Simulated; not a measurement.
# BrClH₂NSb, SMILES [NH2][Sb]([Cl])[Br]: a ladder of methods at one geometry

Program: the Python package of the program (0.2.0).

Script `brclh2nsb.py`:
```python
# -*- coding: utf-8 -*-
"""BrClH2NSb at several levels of theory."""

from pathlib import Path
import logging
import sys

import dft as az
import numpy as np

logging.basicConfig(stream=sys.stdout, format="[%(levelname)s] %(message)s")
log = logging.getLogger("calc")
log.setLevel(logging.INFO)

GEOMETRY = """
N     0.00670    0.98490   -0.13110
Sb   -0.67510   -0.86460    0.49160
Cl    1.44750   -1.32430    1.44430
Br    0.09000   -1.90700   -1.74440
H    -0.04670    1.64000    0.68180
H    -0.78030    1.40700   -0.78850
"""


def main():
    brclh2nsb = az.Crystal.molecule()
    for line in GEOMETRY.strip().splitlines():
        symbol, *xyz = line.split()
        brclh2nsb = brclh2nsb.atom(symbol, [float(v) for v in xyz])

    calc = brclh2nsb.calculation().basis(gaussian="def2-SVP")

    log.info("functional    E (Ha)        dipole (D)   HOMO (eV)  LUMO (eV)")
    for name in ["hse06", "pbe", "cam_b3lyp", "pbe0", "hf", "r2scan"]:
        report = calc.functional(name).forces().orbitals().run(threads=1, backend="cpu", runs_dir="runs").report
        lines = Path(report["orbitals_path"]).read_text().splitlines()
        field_of = lambda key: [line.split("=")[1].strip() for line in lines if line.startswith(key)]
        orbitals = [(27.211386 * float(e), s, float(n)) for e, s, n in zip(field_of("Ene="), field_of("Spin="), field_of("Occup="))]
        homo = max(e for e, _, n in orbitals if n > 0.5)
        lumo = min(e for e, _, n in orbitals if n < 0.5)
        dipole = 4.803205 * np.linalg.norm(report["charge_distribution"]["dipole_moment_e_ang"])
        log.info(f"{name:10s} {report['free_energy_ev'] / 27.211386246:14.6f} {dipole:9.3f} {homo:11.3f} {lumo:10.3f}")


if __name__ == "__main__":
    main()
```

```console
$ python brclh2nsb.py
[INFO] functional    E (Ha)        dipole (D)   HOMO (eV)  LUMO (eV)
[INFO] hse06        -3329.616028     4.935      -7.109     -2.503
[INFO] pbe          -3329.489388     4.596      -6.230     -2.777
[INFO] cam_b3lyp    -3330.220849     5.003      -8.680     -1.108
[INFO] pbe0         -3329.623105     4.948      -7.500     -2.137
[INFO] hf           -3326.337853     5.549     -10.167      0.884
[INFO] r2scan       -3330.159467     4.885      -6.599     -2.761
```

Notes:
- Total energies depend on the basis set; only differences at equal settings carry meaning.
- The geometry is a force-field or estimated start, not a minimum of this method, and the basis set is short of its limit. A lower total doesn't mark the better method: functionals have no common bound, and MP2 and coupled cluster aren't variational.
- def2 sets replace the cores of elements past krypton by effective core potentials.
- Levels such as HOMO and LUMO are orbital energies: with these approximate functionals they aren't the ionisation energy and electron affinity, and their gap isn't the fundamental gap.
- hse06 follows the composition of plane-wave codes, whose totals differ by tens of mHa, up to about 0.1 Ha, from the form usual in Gaussian-basis programs (wpbeh).
- It ran for 31 s on 1 thread of Arm Neoverse V2, with other jobs on the host, peak memory 0.34 GiB.
